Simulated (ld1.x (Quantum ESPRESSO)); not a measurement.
# A TM potential for molybdenum, from input to tests

Do these settings give a usable potential? It is generated, then checked for transferability, scattering, ghosts and hardness.

The numbers are computed with ld1.x (Quantum ESPRESSO) 7.5 (PBE, scalar-relativistic, spin-unpolarised reference atom).

## (1) Settings

Typed settings, in words:

```
element                 : molybdenum (Mo, Z = 42)
type                    : norm-conserving Troullier–Martins (Kleinman–Bylander form)
frozen core             : [Kr]
valence charge          : 6
reference configuration : 4d5 5s1 5p0
partial waves           : 5s (bound): rc 2.40 bohr; 5p (bound, empty): rc 2.95 bohr; 4d (bound): rc 2.35 bohr
local potential         : all-electron potential smoothed inside 1.90 bohr (lloc = -1)
core correction         : Bessel-smoothed model core inside 2.15 bohr
```

## (2) The generation run

Mo.in

```
 &input
   title='Mo', zed=42., rel=1, dft='PBE', iswitch=3,
   config='[Kr] 4d5 5s1 5p0',
   nld=3, rlderiv=3.20, eminld=-2.0, emaxld=5.0, deld=0.02
 /
 &inputp
   pseudotype=2, tm=.true., lloc=-1, rcloc=1.90,
   nlcc=.true., new_core_ps=.true., rcore=2.15,
   file_pseudopw='Mo.UPF', file_wfcaegen='ae.wfc', file_wfcncgen='nc.wfc', file_beta='beta', file_chi='chi'
 /
3
5S  1  0   1.00   0.00  2.40  2.40  0.0
5P  2  1   0.00   0.00  2.95  2.95  0.0
4D  3  2   5.00   0.00  2.35  2.35  0.0
 &test
   configts(1)='4d5 5s1 5p0'
 /
```

On the command line:

```console
$ ld1.x < Mo.in > Mo.out
```

What the program wrote to Mo.out (without the banner and most projector matrices):

```text
     Program LD1 v.7.5
     --------------------------- All-electron run ----------------------------

     Mo
     scalar relativistic calculation

     atomic number is 42.00
     dft =PBE   lsd =0 sic =0 latt =0  beta=0.20 tr2=1.0E-14
     Exchange-correlation= PBE
                           (   1   4   3   4   0   0   0)
     mesh =1229 r(mesh) = 100.71859 a.u. xmin = -7.00 dx = 0.01250
     1 Ry =  13.60569312 eV, c = 137.03599908

     n l     nl                  e(Ry)          e(Ha)          e(eV)
     1 0     1S 1( 2.00)     -1456.9408      -728.4704    -19822.6900
     2 0     2S 1( 2.00)      -205.7692      -102.8846     -2799.6323
     2 1     2P 1( 6.00)      -183.9502       -91.9751     -2502.7696
     3 0     3S 1( 2.00)       -35.0245       -17.5123      -476.5332
     3 1     3P 1( 6.00)       -27.8740       -13.9370      -379.2445
     4 0     4S 1( 2.00)        -4.7294        -2.3647       -64.3466
     4 1     4P 1( 6.00)        -2.8286        -1.4143       -38.4852
     3 2     3D 1(10.00)       -16.2417        -8.1208      -220.9794
     4 2     4D 1( 5.00)        -0.2758        -0.1379        -3.7528
     5 0     5S 1( 1.00)        -0.3003        -0.1502        -4.0863
     5 1     5P 1( 0.00)        -0.0767        -0.0383        -1.0434

     final scf error:  3.0E-18 reached in  30 iterations

     Etot =   -8097.243804 Ry,   -4048.621902 Ha, -110168.614337 eV

     Ekin =    8348.961097 Ry,    4174.480548 Ha,  113593.402581 eV
     Encl =  -19514.479581 Ry,   -9757.239791 Ha, -265508.020635 eV
     Eh   =    3315.195666 Ry,    1657.597833 Ha,   45105.534870 eV
     Exc  =    -246.920985 Ry,    -123.460493 Ha,   -3359.531153 eV

     normalization and overlap integrals

     s(1S/1S) =  1.000000  <r> =   0.0352  <r2> =    0.0017  r(max) =   0.0229
     s(2S/2S) =  1.000000  <r> =   0.1537  <r2> =    0.0279  r(max) =   0.1303
     s(2P/2P) =  1.000000  <r> =   0.1340  <r2> =    0.0219  r(max) =   0.1041
     s(3S/3S) =  1.000000  <r> =   0.4289  <r2> =    0.2107  r(max) =   0.3819
     s(3P/3P) =  1.000000  <r> =   0.4306  <r2> =    0.2158  r(max) =   0.3771
     s(4S/4S) =  1.000000  <r> =   1.1075  <r2> =    1.3914  r(max) =   0.9874
     s(4P/4P) =  1.000000  <r> =   1.2378  <r2> =    1.7597  r(max) =   1.0777
     s(3D/3D) =  1.000000  <r> =   0.4153  <r2> =    0.2074  r(max) =   0.3246
     s(4D/4D) =  1.000000  <r> =   1.9997  <r2> =    5.0758  r(max) =   1.3838
     s(5S/5S) =  1.000000  <r> =   3.5954  <r2> =   14.9208  r(max) =   2.9295
     s(5P/5P) =  1.000000  <r> =   5.3883  <r2> =   34.4647  r(max) =   4.1055

     ------------------------ End of All-electron run ------------------------

     --------------------- Generating NC pseudopotential ---------------------

      Generating local potential from pseudized AE potential:
      Matching radius rcloc =   1.9000

      Local pseudo, rcloc= 1.891 Estimated cut-off energy=     7.03 Ry

      Computing core charge for nlcc:

       r > 2.17 : true rho core
      Core charge pseudized with two Bessel functions
      Integrated core pseudo-charge :   6.19

      Wfc   5S  rcut= 2.429  Using Troullier-Martins method

      Wfc   5P  rcut= 2.966  Using Troullier-Martins method

      Wfc   4D  rcut= 2.369  Using Troullier-Martins method

     ------------------- End of pseudopotential generation -------------------

     [... the all-electron block is printed once more ...]


     Computing logarithmic derivative in   3.21748
     Computing logarithmic derivative in   3.21748
     Computing the partial wave expansion
     R is outside the sphere for l=    0 j= 0.00
     R is outside the sphere for l=    1 j= 0.00
     R is outside the sphere for l=    2 j= 0.00

     ---------------------- Testing the pseudopotential ----------------------

     Mo
     scalar relativistic calculation

     atomic number is 42.00   valence charge is  6.00
     dft =PBE   lsd =0 sic =0 latt =0  beta=0.20 tr2=1.0E-14
     mesh =1229 r(mesh) = 100.71859 xmin = -7.00 dx = 0.01250

     n l     nl             e AE (Ry)        e PS (Ry)    De AE-PS (Ry)
     3 2     4D   1( 5.00)       -0.27582       -0.27582        0.00000
     1 0     5S   1( 1.00)       -0.30034       -0.30034        0.00000
     2 1     5P   1( 0.00)       -0.07669       -0.07669       -0.00000

     eps = 3.3E-15  iter =  4

     Etot =   -8097.243804 Ry,   -4048.621902 Ha, -110168.614337 eV
     Etotps =   -22.425303 Ry,     -11.212651 Ha,    -305.111788 eV

     Ekin =      17.503736 Ry,       8.751868 Ha,     238.150459 eV
     Encl =     -40.872365 Ry,     -20.436183 Ha,    -556.096856 eV
     Ehrt =      14.704463 Ry,       7.352232 Ha,     200.064413 eV
     Ecxc =     -11.995574 Ry,      -5.997787 Ha,    -163.208101 eV
     (Ecc =      -6.609960 Ry,      -3.304980 Ha,     -89.933081 eV)
     Epseu=      -1.765563 Ry,      -0.882781 Ha,     -24.021704 eV

     ---------------------- End of pseudopotential test ----------------------
```

Wall time 1.6 s (1 thread of Neoverse-V1, shared host). This counts the later configuration tests of the new file too.

Partial waves on a coarse radial grid (AE all-electron, PS pseudo):

```csv
r (bohr),5p AE,5p PS,5s AE,5s PS
0.148,-0.0132,0.0014,-0.0603,0.0162
0.295,0.1003,0.0055,0.1606,0.0326
0.443,0.0487,0.0122,0.0721,0.0499
0.590,-0.0554,0.0214,-0.1148,0.0683
0.738,-0.1349,0.0329,-0.2377,0.0884
0.885,-0.1696,0.0465,-0.2645,0.1107
1.033,-0.1649,0.0620,-0.2162,0.1361
1.180,-0.1327,0.0792,-0.1238,0.1653
1.328,-0.0838,0.0981,-0.0117,0.1996
1.475,-0.0276,0.1186,0.1015,0.2394
1.623,0.0310,0.1411,0.2074,0.2858
1.770,0.0878,0.1652,0.2999,0.3371
1.918,0.1416,0.1916,0.3783,0.3918
2.065,0.1905,0.2198,0.4417,0.4448
2.213,0.2348,0.2497,0.4917,0.4920
2.360,0.2740,0.2802,0.5292,0.5292
2.508,0.3086,0.3105,0.5560,0.5560
2.655,0.3385,0.3389,0.5735,0.5735
2.802,0.3642,0.3642,0.5830,0.5830
2.950,0.3861,0.3861,0.5859,0.5859
3.098,0.4044,0.4044,0.5832,0.5832
3.245,0.4193,0.4193,0.5759,0.5759
3.393,0.4311,0.4311,0.5647,0.5647
3.540,0.4402,0.4402,0.5507,0.5507
3.688,0.4469,0.4469,0.5342,0.5342
3.835,0.4512,0.4512,0.5161,0.5161
```

(Continued in part 2 of 2.)
